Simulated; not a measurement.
# PdS2 (1T monolayer type, one sheet): from bands to localised orbitals, part 2 of 4

Aim: build maximally localised Wannier functions for PdS2 (1T monolayer type, one sheet) from several sets of trial orbitals, and check spreads and centres, and how well the models interpolate the bands. The runs, in order: PBE, anion s p, 6×6×1; PBE, anion s p, 12×12×1; PBE, anion p, 6×6×1; PBE, metal d and anion p, 6×6×1; PBE, metal d and anion p, disentangled, 6×6×1; PBE, metal d, 6×6×1; r2SCAN, anion s p, 6×6×1; r2SCAN, anion p, 6×6×1; r2SCAN, metal d, 6×6×1; PBE with spin-orbit coupling, anion s p, 6×6×1; PBE with spin-orbit coupling, metal d, 6×6×1; PBE with spin-orbit coupling, anion p, 6×6×1 (level, trial orbitals, Wannier mesh).

Plane waves, PAW; one sheet in a cell with vacuum, so ε is a mean over the cell's height. Earlier steps stand in the parts before.

### Step 5. PBE, metal d and anion p, 6×6×1

input.yaml

```yaml
crystal:
  lattice:
    - [3.5132946947, 0.0, 0.0]
    - [-1.7566473474, 3.0426024566, 0.0]
    - [0.0, 0.0, 29.7412674448]
  atoms:
    - { symbol: Pd, position: [0.0, 0.0, 0.3026098339] }
    - { symbol: S, position: [0.3333333333, 0.6666666667, 0.3448169136] }
    - { symbol: S, position: [0.6666666667, 0.3333333333, 0.2604027541] }
  periodic: [true, true, false]
kpoints:
  mp_grid: { grid: [6, 6, 1] }
  band_path:
    path:
      - [0, 0, 0]
      - [0.5, 0, 0]
      - [0.3333333333333, 0.3333333333333, 0]
      - [0, 0, 0]
    npoints: 10
hamiltonian:
  xc: pbe
scf:
  occupations: { method: fixed }
  n_extra_bands: 6
output:
  forces: false
  stress: false
  eigenvalues: true
  wannier:
    kmesh: [6, 6, 1]
    projections: [{ species: Pd, l: d, shell: 4 }, { species: S, l: p, shell: 3 }]
    minimise: true
    write_hr: true
    conv_tol: 1.0e-08
    max_iter: 3000
  write_density: true
  write_potential: true
  elf: true
  volumetric_format: npy
```

Output:

```text
scf.n_extra_bands = 6 over 15 filled bands (N_el = 30.0): the run solves 21 bands
Engine: dft, x86_64-unknown-linux-gnu
Pseudopotentials: kind: paw
Pseudopotential: Pd, paw, valence charge 18, recommended cutoff 420 eV (normal), Pd.paw
Pseudopotential: S, paw, valence charge 6, recommended cutoff 420 eV (normal), S.paw
Functional definition: PBE
  parameter kappa = 0.804
  parameter beta = 0.06672455060314922
  exchange = pbe_x(kappa = kappa, mu = beta*pi^2/3)
  correlation = pbe_c(beta = beta)
Crystal: 3 atoms, lattice volume = 317.921 Å³
Basis set: ecut = 420 eV, 6189 PW (Γ)
Bands: 21, of which v1, the nominal top of the filled ones, is band 15 counted from 1 (14 counted from 0)
Symmetry: 12 space group operations
Space group: P-3m1 (ITA 164), of the structure as read, at distance tolerance 6.8e-5 Å
k-points: 7 of 36
Non-local potential: Pd, projectors of the file, l = 0: 2, l = 1: 2, l = 2: 2, l = 3: 1
Non-local potential: S, projectors of the file, l = 0: 2, l = 1: 2, l = 2: 2
PAW form: soft (Blöchl's): semilocal exchange-correlation on the pseudo side does not see the compensation charge
PAW one-centre angular grid: Pd, 590 points (default); XC on 64 Gauss nodes
PAW one-centre angular grid: S, 110 points (default); XC on 64 Gauss nodes
Initial density: superposition of atomic densities (neutral atoms: chi_scale 0, normalization atom), corrected by the library's trained network
Initial wavefunctions: pseudopotential atomic-orbital guess
Functional: x = pbe(κ = 0.804, μ = 0.2195149727645171), c = pbe(β = 0.06672455060314922)
SCF iter   1: F=—  HF=-8777.501451 eV  |F-HF|=—  |Δ(HF+E_count)|=         —  Δρ=1.34e-3  dr2=3.67e-3  ethr=1.77e-3  ⟨swp⟩=7.3  Hψ=917  notcnv=0  defer=28
preconditioner: auto → none  [insulator: Δε(μ)=1.492 eV  Ē_g=10.299 eV  n_scr=16 (ndim 8)  ℏωp=9.8 eV  f_vac=0.787  ε∞_Penn≈1.9]
SCF iter   2: F=—  HF=-8777.502472 eV  |F-HF|=—  |Δ(HF+E_count)|=   1.02e-3  Δρ=6.59e-4  dr2=1.64e-3  ethr=1.22e-5  ⟨swp⟩=3.9  Hψ=423  notcnv=0  defer=28
SCF iter   3: F=—  HF=-8777.503469 eV  |F-HF|=—  |Δ(HF+E_count)|=   9.98e-4  Δρ=1.10e-3  dr2=6.06e-3  ethr=5.46e-6  ⟨swp⟩=4.0  Hψ=332  notcnv=0  defer=28  recentre
SCF iter   4: F=—  HF=-8777.502582 eV  |F-HF|=—  |Δ(HF+E_count)|=   8.87e-4  Δρ=1.23e-4  dr2=1.71e-5  ethr=5.46e-6  ⟨swp⟩=2.3  Hψ=224  notcnv=0  defer=28
SCF iter   5: F=—  HF=-8777.502810 eV  |F-HF|=—  |Δ(HF+E_count)|=   2.28e-4  Δρ=4.82e-5  dr2=2.63e-6  ethr=5.69e-8  ⟨swp⟩=3.4  Hψ=351  notcnv=0  defer=28
SCF iter   6: F=—  HF=-8777.502818 eV  |F-HF|=—  |Δ(HF+E_count)|=   7.98e-6  Δρ=6.87e-6  dr2=1.08e-7  ethr=8.77e-9  ⟨swp⟩=2.9  Hψ=275  notcnv=0  defer=28
SCF iter   7: F=-8777.502818 eV  HF=-8777.502818 eV  |F-HF|=7.03e-9  |Δ(HF+E_count)|=   8.11e-8  Δρ=2.42e-6  dr2=1.62e-8  ethr=3.33e-10  ⟨swp⟩=20.3  Hψ=1162  notcnv=0
SCF 1 converged in 7 iterations: F = -8777.502818 eV  dr2 = 1.62e-8
NSCF: frozen V_eff on 31 k-points, pencils in batches of 32, up to order 96
NSCF: frozen V_eff on 10 k-points, pencils in batches of 32, up to order 84
the Wannier pass solved 10 of the 36 points of its mesh, and has the states at the others by symmetry: states obtained by the crystal's operations at points that were solved too leave a residual of 2.35e-13 eV (read by the count's bands and the next), within 6.67e-6 eV
NSCF: frozen V_eff on 10 k-points, pencils in batches of 32, up to order 120
the Wannier pass solved 10 of the 36 points of its mesh, and has the states at the others by symmetry: states obtained by the crystal's operations at points that were solved too leave a residual of 5.11e-13 eV (read by the count's bands and the next), within 6.67e-6 eV
WARN: The output density's exchange-correlation potential varies sharply where the density is thin. Do not read a vacuum level from v_tot or v_xc, or from such a field of the output density. On a cell that repeats whose density bears no net charge and no dipole along the vacuum's axis use v_es (v_loc + v_h of the components); under efield.dipole_correction with no amplitude use v_es + v_field, which holds any external_charges[].barrier, or the levels of the report's work_function block, which leave it out; under a non-zero efield.amplitude the vacuum is tilted and has no level; on a cell that repeats and bears such a dipole with no correction it is tilted too, and efield.dipole_correction with no amplitude gives each side of its ramp a level where efield: is served; in a cell that repeats whose density bears a net charge (total_charge, or a fill off its count) it is curved and has none; of a slab under crystal.periodic whose density bears no net charge use v_es, which has a level on each side, short of where the two are joined; of another it falls or rises all the way out and has none; of a slab beside external_charges read slab_vacuum_level instead, which it has where they leave it neutral. The grid or the basis barely resolves most such structure, and the values can differ between equally converged runs; as a rule a tighter scf.convergence.dr2_threshold does not remove it. Where the density itself ripples (under the LDA too) a higher basis.ecutwfc lessens it. The files hold the spikes' plane waves up to the density's cutoff. Files: v_tot_of_output_density and the like, and their columns of v_z.tsv (output.write_potential); v_xc_of_output_density and the like, and their columns of v_comp_z.tsv (output.write_potential_components). Measured: with its Gaussian average of σ = 0.25 Å subtracted twice, the exchange-correlation potential is over 0.1 eV at 1498 of the grid points where the equally averaged density (valence and model cores) is under 1e-3 e/Å³, and 1.47 eV at the most among them, at an averaged density of 4.4e-4 e/Å³. The input density's (outcome.potential() and, of a run that writes arrays, v_tot and v_xc) is over 0.1 eV, so measured, at 1497 points of its own thin density, 1.47 eV at the most. See output.write_potential in the manual, Limitations
SCF converged after 7 iterations
Free energy (F): -8777.502818 eV
Harris-Foulkes:  -8777.502818 eV  (|F-HF|=7.03e-9)
Internal energy: -8777.502818 eV  (E = F + TS)
E sigma→0 (E₀):  -8777.502818 eV
Fermi energy:    -6.301727 eV
--- Per-component energies (eV) ---
  E_band       = -765.281105
  E_kinetic    = 723.118057
  E_local      = -51214.286737  (includes V_loc(G=0)·N_el)
  E_nonlocal   = 272.178852
  E_hartree    = 25087.633559
  E_xc         = -361.927327
  E_vxc        = -385.236327  (∫ρ·V_xc dr)
  E_paw        = -4948.824990  (= ΣΔE_a)
  E_vpaw       = -336.311138  (= ΣTr[D̂ρ^β])
  E_aug_tail   = 0.000212  (compensation charges beyond the density's cutoff)
  E_ewald      = 21664.605555
  E_smearing   = -0.000000  (= −TS)
  E_closure    = 0.000000  (closes the sum)
  Σ components = -8777.502818   (vs F -8777.502818, Δ=0.00e0)
--- Band table (eV; the first three rows and the last of 7) ---
  k-point 0: bands = ["-91.3998", "-57.1064", "-57.1064", "-57.0426", "-19.8808", "-18.0768", "-11.4861", "-11.4861", "-11.3193", "-9.3327", "-9.3327", "-7.3076", "-6.9326", "-6.3017", "-6.3017", "-3.7187", "-3.7187", "-0.6957 (-0.6963°)", "-0.4391 (-0.4419°)", "0.1417", "0.3899"]
  k-point 1: bands = ["-91.3995", "-57.1115", "-57.1077", "-57.0419", "-19.5812", "-18.0915", "-11.4976", "-11.3218", "-11.0193", "-9.7135", "-9.4651", "-7.8755", "-6.6275", "-6.5253", "-6.3943", "-4.8043", "-3.9784", "-0.1485 (-0.1497°)", "-0.0059 (-0.0086°)", "0.8892", "0.9391"]
  k-point 2: bands = ["-91.3990", "-57.1219", "-57.1103", "-57.0405", "-18.8654", "-18.1373", "-11.5066", "-11.0854", "-10.7170", "-10.2058", "-9.3496", "-8.3229", "-7.7229", "-7.1449", "-6.9273", "-4.7153", "-4.0306", "0.0605 (0.0605°)", "1.2047 (1.2037°)", "1.2300", "1.7541"]
  k-point 6: bands = ["-91.3987", "-57.1209", "-57.1209", "-57.0394", "-18.1861", "-18.1861", "-11.2295", "-11.2295", "-10.7069", "-9.7991", "-9.7991", "-8.9253", "-8.4660", "-7.3720", "-7.3720", "-4.7473", "-4.7473", "1.4168", "2.6514", "2.6514", "3.2911"]
  ° read free of the cell's end (the report's vacuum.weakly_bound_levels)
Wannier search: line search 1 of at most 3000: gauge-dependent spread (as the search counts it) 0.5326980 Å², largest recent change 2.0e-1 Å² and fall left 2.8e-5 Å² against conv_tol 1.0e-8 Å², 0 stops escaped
WARN: <dir> 48 periodic images of 48 elements of H(R) lie 4.88e-4 to 1.95e-3 Å beyond their element's nearest image, near the 9.77e-4 Å window within which an element is shared among its images; whether they share it moves the interpolated H(k) by 5.1e-3 eV (Frobenius norm, root mean square over the Brillouin zone); at the model's own mesh points H(k) does not change
```

Run time: 26 s. Hardware: 1 × NVIDIA H100 80GB HBM3 with 2 threads of AMD EPYC 7R13 (Zen 3), shared host; peak host memory 1.3 GiB.

wannier.win, as written (k points left out):

```
! dft wannier90 interface
! projections by site (counted from 0) and shell: 0 4D, 1 3P, 2 3P
! states of the run's bands (counted from 1): 7-17
! their least projectability: 0.5823
num_bands = 11
num_wann  = 11
num_iter  = 2000
conv_tol = 1e-8
conv_window = 5
guiding_centres = true
write_hr = true

begin unit_cell_cart
Ang
  3.5132946947050265  2.8867526818392216e-11  0.0
  -1.7566473473775133  3.042602456581213  0.0
  0.0  0.0  29.7412674448
end unit_cell_cart

begin atoms_frac
Pd  0.0  0.0  0.3026098338666667
S  0.3333333333333333  0.6666666666666666  0.34481691361666666
S  0.6666666666666666  0.3333333333333333  0.2604027541166667
end atoms_frac

mp_grid = 6 6 1
```

wannier.win names the bands that the functions span: 7-17 (counted from 1; 15 are filled).

The head of wannier.spreads.toml:

```toml
omega_i_ang2 = 13.833109322150563
omega_d_ang2 = 0.0026529693929813946
omega_od_ang2 = 0.5293758477353371
omega_total_ang2 = 14.365138139278882
least_projectability = 0.5822953797783488
b_vectors_match_mmn = true
n_iter = 59
converged = true
rejected_fitted_steps = 0
```

The functions (centres in Å, on-site energies from the top of the filled bands):

| n | x | y | z | spread (Å²) | on-site (eV) | nearest atoms | distance (Å) |
| --- | --- | --- | --- | --- | --- | --- | --- |
| 1 | 0.000 | 0.000 | 9.000 | 0.817 | -2.818 | Pd1 | 0.00 |
| 2 | 0.000 | 0.000 | 9.000 | 0.828 | -2.762 | Pd1 | 0.00 |
| 3 | 0.000 | 0.000 | 9.000 | 0.828 | -2.759 | Pd1 | 0.00 |
| 4 | 0.000 | 0.000 | 9.000 | 1.090 | -2.017 | Pd1 | 0.00 |
| 5 | 0.000 | 0.000 | 9.000 | 1.090 | -2.015 | Pd1 | 0.00 |
| 6 | -0.001 | 2.030 | 10.342 | 1.571 | -1.427 | S2 | 0.09 |
| 7 | 0.012 | 2.063 | 10.177 | 1.642 | -1.841 | S2 | 0.09 |
| 8 | -0.011 | 1.992 | 10.177 | 1.643 | -1.841 | S2 | 0.09 |
| 9 | 1.758 | 1.013 | 7.658 | 1.571 | -1.427 | S3 | 0.09 |
| 10 | 1.743 | 0.980 | 7.823 | 1.642 | -1.841 | S3 | 0.09 |
| 11 | 1.768 | 1.050 | 7.823 | 1.643 | -1.841 | S3 | 0.09 |

The largest hoppings ⟨m, 0|H|n, R⟩, one of each Hermitian pair (signs follow the phases of the functions):

| m | n | R | distance (Å) | t (eV) |
| --- | --- | --- | --- | --- |
| 4 | 8 | 0 0 0 | 2.31 | -1.296 |
| 11 | 4 | 1 1 0 | 2.31 | 1.294 |
| 5 | 10 | 0 0 0 | 2.32 | 1.249 |
| 7 | 5 | 1 1 0 | 2.32 | -1.243 |
| 4 | 6 | 0 0 0 | 2.43 | -0.930 |
| 9 | 4 | 1 1 0 | 2.43 | 0.928 |
| 5 | 9 | 0 0 0 | 2.43 | -0.898 |
| 6 | 5 | 1 1 0 | 2.43 | 0.895 |
| 7 | 5 | 0 1 0 | 2.34 | -0.884 |
| 10 | 5 | 1 0 0 | 2.34 | 0.876 |
| 11 | 4 | 1 0 0 | 2.35 | 0.763 |
| 8 | 4 | 0 1 0 | 2.35 | -0.752 |
| 3 | 8 | 0 0 0 | 2.31 | 0.711 |
| 11 | 3 | 1 1 0 | 2.31 | -0.709 |

Interpolated bands at the corners of the path, eV from the top of the filled bands (the lowest 3 left out):

| point | e4 | e5 | e6 | e7 | e8 | e9 | e10 | e11 |
| --- | --- | --- | --- | --- | --- | --- | --- | --- |
| Γ | -3.03 | -3.03 | -1.01 | -0.63 | 0.00 | 0.00 | 2.58 | 2.58 |
| M | -3.69 | -2.49 | -2.46 | -1.72 | -1.69 | -1.36 | 2.12 | 2.36 |
| K | -3.50 | -3.50 | -2.62 | -2.16 | -1.07 | -1.07 | 1.55 | 1.55 |
| Γ | -3.03 | -3.03 | -1.01 | -0.63 | 0.00 | 0.00 | 2.58 | 2.58 |

Along the path each interpolated band stays within 0.00, 0.00, 0.01, 0.00, 0.01, 0.01, 0.01, 0.00, 0.01, 0.03, 0.01 eV of the nearest computed level, from the lowest band up.

### Step 6. PBE, metal d and anion p, disentangled, 6×6×1

Edit input.yaml of step 5 so:

```diff
@@ -23,3 +23,3 @@
   occupations: { method: fixed }
-  n_extra_bands: 6
+  n_extra_bands: 11
 output:
@@ -35,5 +35,2 @@
     max_iter: 3000
-  write_density: true
-  write_potential: true
-  elf: true
-  volumetric_format: npy
+    disentanglement: { window: [-16.3, 4.2], frozen_window: [-12.3, -3.8] }
```

Output:

```text
scf.n_extra_bands = 11 over 15 filled bands (N_el = 30.0): the run solves 26 bands
[... 9 set-up lines as earlier in the session ...]
Crystal: 3 atoms, lattice volume = 317.921 Å³
Basis set: ecut = 420 eV, 6189 PW (Γ)
Bands: 26, of which v1, the nominal top of the filled ones, is band 15 counted from 1 (14 counted from 0)
[... 2 set-up lines as earlier in the session ...]
k-points: 7 of 36
[... 8 set-up lines as earlier in the session ...]
SCF iter   1: F=—  HF=-8777.501419 eV  |F-HF|=—  |Δ(HF+E_count)|=         —  Δρ=1.33e-3  dr2=3.64e-3  ethr=1.77e-3  ⟨swp⟩=7.3  Hψ=1002  notcnv=0  defer=63
preconditioner: auto → none  [insulator: Δε(μ)=1.492 eV  Ē_g=12.062 eV  n_scr=16 (ndim 8)  ℏωp=9.8 eV  f_vac=0.787  ε∞_Penn≈1.7]
SCF iter   2: F=—  HF=-8777.502425 eV  |F-HF|=—  |Δ(HF+E_count)|=   1.01e-3  Δρ=6.16e-4  dr2=1.31e-3  ethr=1.21e-5  ⟨swp⟩=4.0  Hψ=465  notcnv=0  defer=63
SCF iter   3: F=—  HF=-8777.503265 eV  |F-HF|=—  |Δ(HF+E_count)|=   8.40e-4  Δρ=9.62e-4  dr2=4.58e-3  ethr=4.36e-6  ⟨swp⟩=3.3  Hψ=300  notcnv=0  defer=63  recentre
SCF iter   4: F=—  HF=-8777.502603 eV  |F-HF|=—  |Δ(HF+E_count)|=   6.62e-4  Δρ=1.14e-4  dr2=1.43e-5  ethr=4.36e-6  ⟨swp⟩=3.0  Hψ=287  notcnv=0  defer=63
SCF iter   5: F=—  HF=-8777.502811 eV  |F-HF|=—  |Δ(HF+E_count)|=   2.08e-4  Δρ=5.32e-5  dr2=3.93e-6  ethr=4.77e-8  ⟨swp⟩=3.4  Hψ=364  notcnv=0  defer=63
SCF iter   6: F=—  HF=-8777.502818 eV  |F-HF|=—  |Δ(HF+E_count)|=   7.33e-6  Δρ=1.78e-5  dr2=8.74e-7  ethr=1.31e-8  ⟨swp⟩=3.3  Hψ=313  notcnv=0  defer=63
SCF iter   7: F=-8777.502818 eV  HF=-8777.502818 eV  |F-HF|=1.06e-8  |Δ(HF+E_count)|=   1.51e-7  Δρ=2.71e-6  dr2=1.81e-8  ethr=3.33e-10  ⟨swp⟩=32.7  Hψ=2138  notcnv=0
SCF 1 converged in 7 iterations: F = -8777.502818 eV  dr2 = 1.81e-8
NSCF: frozen V_eff on 31 k-points, pencils in batches of 32, up to order 116
NSCF: frozen V_eff on 10 k-points, pencils in batches of 32, up to order 104
the Wannier pass solved 10 of the 36 points of its mesh, and has the states at the others by symmetry: states obtained by the crystal's operations at points that were solved too leave a residual of 7.60e-13 eV (read by the count's bands and the next), within 6.67e-6 eV
NSCF: frozen V_eff on 10 k-points
the Wannier pass solved 10 of the 36 points of its mesh, and has the states at the others by symmetry: states obtained by the crystal's operations at points that were solved too leave a residual of 7.90e-13 eV (read by the count's bands and the next), within 6.67e-6 eV
SCF converged after 7 iterations
Free energy (F): -8777.502818 eV
Harris-Foulkes:  -8777.502818 eV  (|F-HF|=1.06e-8)
Internal energy: -8777.502818 eV  (E = F + TS)
E sigma→0 (E₀):  -8777.502818 eV
Fermi energy:    -6.301844 eV
--- Per-component energies (eV) ---
  E_band       = -765.283619
  E_kinetic    = 723.117735
  E_local      = -51214.283835  (includes V_loc(G=0)·N_el)
  E_nonlocal   = 272.177772
  E_hartree    = 25087.631576
  E_xc         = -361.927462
  E_vxc        = -385.236506  (∫ρ·V_xc dr)
  E_paw        = -4948.824372  (= ΣΔE_a)
  E_vpaw       = -336.310617  (= ΣTr[D̂ρ^β])
  E_aug_tail   = 0.000212  (compensation charges beyond the density's cutoff)
  E_ewald      = 21664.605555
  E_smearing   = -0.000000  (= −TS)
  E_closure    = 0.000000  (closes the sum)
  Σ components = -8777.502818   (vs F -8777.502818, Δ=0.00e0)
--- Band table (eV; the first three rows and the last of 7) ---
  k-point 0: bands = ["-91.3998", "-57.1064", "-57.1064", "-57.0426", "-19.8809", "-18.0769", "-11.4862", "-11.4862", "-11.3194", "-9.3328", "-9.3328", "-7.3077", "-6.9327", "-6.3018", "-6.3018", "-3.7188", "-3.7188", "-0.6962 (-0.6969°)", "-0.4399 (-0.4427°)", "0.1412", "0.3888", "0.5781", "1.3212", "1.8783", "2.3549", "2.8939"]
  k-point 1: bands = ["-91.3995", "-57.1116", "-57.1077", "-57.0419", "-19.5813", "-18.0916", "-11.4977", "-11.3219", "-11.0194", "-9.7136", "-9.4652", "-7.8756", "-6.6276", "-6.5254", "-6.3944", "-4.8044", "-3.9785", "-0.1492 (-0.1504°)", "-0.0067 (-0.0094°)", "0.8883", "0.9384", "1.1416", "1.9940", "2.1220", "2.5364", "3.1071"]
  k-point 2: bands = ["-91.3991", "-57.1219", "-57.1103", "-57.0405", "-18.8655", "-18.1374", "-11.5067", "-11.0855", "-10.7171", "-10.2059", "-9.3497", "-8.3230", "-7.7230", "-7.1450", "-6.9274", "-4.7154", "-4.0307", "0.0604 (0.0604°)", "1.2041 (1.2031°)", "1.2295 (1.2287°)", "1.7536 (1.7403°?)", "2.2041", "2.2854", "3.1060", "3.4787", "4.1209"]
  k-point 6: bands = ["-91.3987", "-57.1210", "-57.1210", "-57.0395", "-18.1862", "-18.1862", "-11.2296", "-11.2296", "-10.7070", "-9.7992", "-9.7992", "-8.9254", "-8.4662", "-7.3721", "-7.3721", "-4.7473", "-4.7473", "1.4167", "2.6513", "2.6513", "3.2910", "3.5920 (3.5920°)", "3.9325", "3.9325", "5.1138", "5.1138"]
  ° read free of the cell's end (the report's vacuum.weakly_bound_levels)
  °? not known for the slab's own: over its row's bound_up_to_ev there, or no deeper under its free states than its continued_xc_part_ev in size
Wannier search: line search 1 of at most 3000: gauge-dependent spread (as the search counts it) 0.5327019 Å², largest recent change 2.0e-1 Å² and fall left 2.8e-5 Å² against conv_tol 1.0e-8 Å², 0 stops escaped
WARN: <dir> 48 periodic images of 48 elements of H(R) lie 4.88e-4 to 1.95e-3 Å beyond their element's nearest image, near the 9.77e-4 Å window within which an element is shared among its images; whether they share it moves the interpolated H(k) by 5.1e-3 eV (Frobenius norm, root mean square over the Brillouin zone); at the model's own mesh points H(k) does not change
```

Run time: 26 s. Hardware: 1 × NVIDIA H100 80GB HBM3 with 2 threads of AMD EPYC 7R13 (Zen 3), shared host; peak host memory 1.3 GiB.

wannier.win, as written (k points left out):

```
! dft wannier90 interface
! projections by site (counted from 0) and shell: 0 4D, 1 3P, 2 3P
! states of the run's bands (counted from 1): 1-29
num_bands = 29
num_wann  = 11
num_iter  = 2000
conv_tol = 1e-8
conv_window = 5
dis_win_min = -16.3
dis_win_max = 4.2
dis_froz_min = -12.3
dis_froz_max = -3.8
dis_num_iter = 10000
guiding_centres = true
write_hr = true

begin unit_cell_cart
Ang
  3.5132946947050265  2.8867526818392216e-11  0.0
  -1.7566473473775133  3.042602456581213  0.0
  0.0  0.0  29.7412674448
end unit_cell_cart

begin atoms_frac
Pd  0.0  0.0  0.3026098338666667
S  0.3333333333333333  0.6666666666666666  0.34481691361666666
S  0.6666666666666666  0.3333333333333333  0.2604027541166667
end atoms_frac

mp_grid = 6 6 1
```

The windows are typed on the program's own energy scale, on which the last band filled by count tops at -6.30 eV.

The head of wannier.spreads.toml:

```toml
omega_i_ang2 = 13.833122554151316
omega_d_ang2 = 0.002652982122752274
omega_od_ang2 = 0.5293797670525531
omega_total_ang2 = 14.365155303326622
least_projectability = 0.5822955985851967
b_vectors_match_mmn = true
n_iter = 59
converged = true
rejected_fitted_steps = 0
dis_converged = true
dis_n_iter = 3
dis_n_moved = 0
dis_level_miss = 0.0011064344445903197
```

The functions (centres in Å, on-site energies from the top of the filled bands):

| n | x | y | z | spread (Å²) | on-site (eV) | nearest atoms | distance (Å) |
| --- | --- | --- | --- | --- | --- | --- | --- |
| 1 | 0.000 | 0.000 | 9.000 | 0.817 | -2.817 | Pd1 | 0.00 |
| 2 | 0.000 | 0.000 | 9.000 | 0.828 | -2.762 | Pd1 | 0.00 |
| 3 | 0.000 | 0.000 | 9.000 | 0.828 | -2.759 | Pd1 | 0.00 |
| 4 | 0.000 | 0.000 | 9.000 | 1.090 | -2.017 | Pd1 | 0.00 |
| 5 | 0.000 | 0.000 | 9.000 | 1.090 | -2.015 | Pd1 | 0.00 |
| 6 | -0.001 | 2.030 | 10.342 | 1.571 | -1.427 | S2 | 0.09 |
| 7 | 0.012 | 2.063 | 10.177 | 1.642 | -1.841 | S2 | 0.09 |
| 8 | -0.011 | 1.992 | 10.177 | 1.643 | -1.841 | S2 | 0.09 |
| 9 | 1.758 | 1.013 | 7.658 | 1.571 | -1.427 | S3 | 0.09 |
| 10 | 1.743 | 0.980 | 7.823 | 1.642 | -1.841 | S3 | 0.09 |
| 11 | 1.768 | 1.050 | 7.823 | 1.643 | -1.841 | S3 | 0.09 |

The largest hoppings ⟨m, 0|H|n, R⟩, one of each Hermitian pair (signs follow the phases of the functions):

| m | n | R | distance (Å) | t (eV) |
| --- | --- | --- | --- | --- |
| 4 | 8 | 0 0 0 | 2.31 | -1.296 |
| 11 | 4 | 1 1 0 | 2.31 | 1.294 |
| 5 | 10 | 0 0 0 | 2.32 | 1.249 |
| 7 | 5 | 1 1 0 | 2.32 | -1.243 |
| 4 | 6 | 0 0 0 | 2.43 | -0.930 |
| 9 | 4 | 1 1 0 | 2.43 | 0.928 |
| 5 | 9 | 0 0 0 | 2.43 | -0.898 |
| 6 | 5 | 1 1 0 | 2.43 | 0.895 |

Interpolated bands at the corners of the path, eV from the top of the filled bands (the lowest 3 left out):

| point | e4 | e5 | e6 | e7 | e8 | e9 | e10 | e11 |
| --- | --- | --- | --- | --- | --- | --- | --- | --- |
| Γ | -3.03 | -3.03 | -1.01 | -0.63 | 0.00 | 0.00 | 2.58 | 2.58 |
| M | -3.69 | -2.49 | -2.46 | -1.72 | -1.69 | -1.36 | 2.12 | 2.36 |
| K | -3.50 | -3.50 | -2.62 | -2.16 | -1.07 | -1.07 | 1.55 | 1.55 |
| Γ | -3.03 | -3.03 | -1.01 | -0.63 | 0.00 | 0.00 | 2.58 | 2.58 |

Along the path each interpolated band stays within 0.00, 0.00, 0.01, 0.00, 0.01, 0.01, 0.01, 0.00, 0.01, 0.03, 0.01 eV of the nearest computed level, from the lowest band up; bands outside the frozen window needn't match, and between the mesh's points a coarse mesh lets the others stray too.

[end of part 2 of 4]
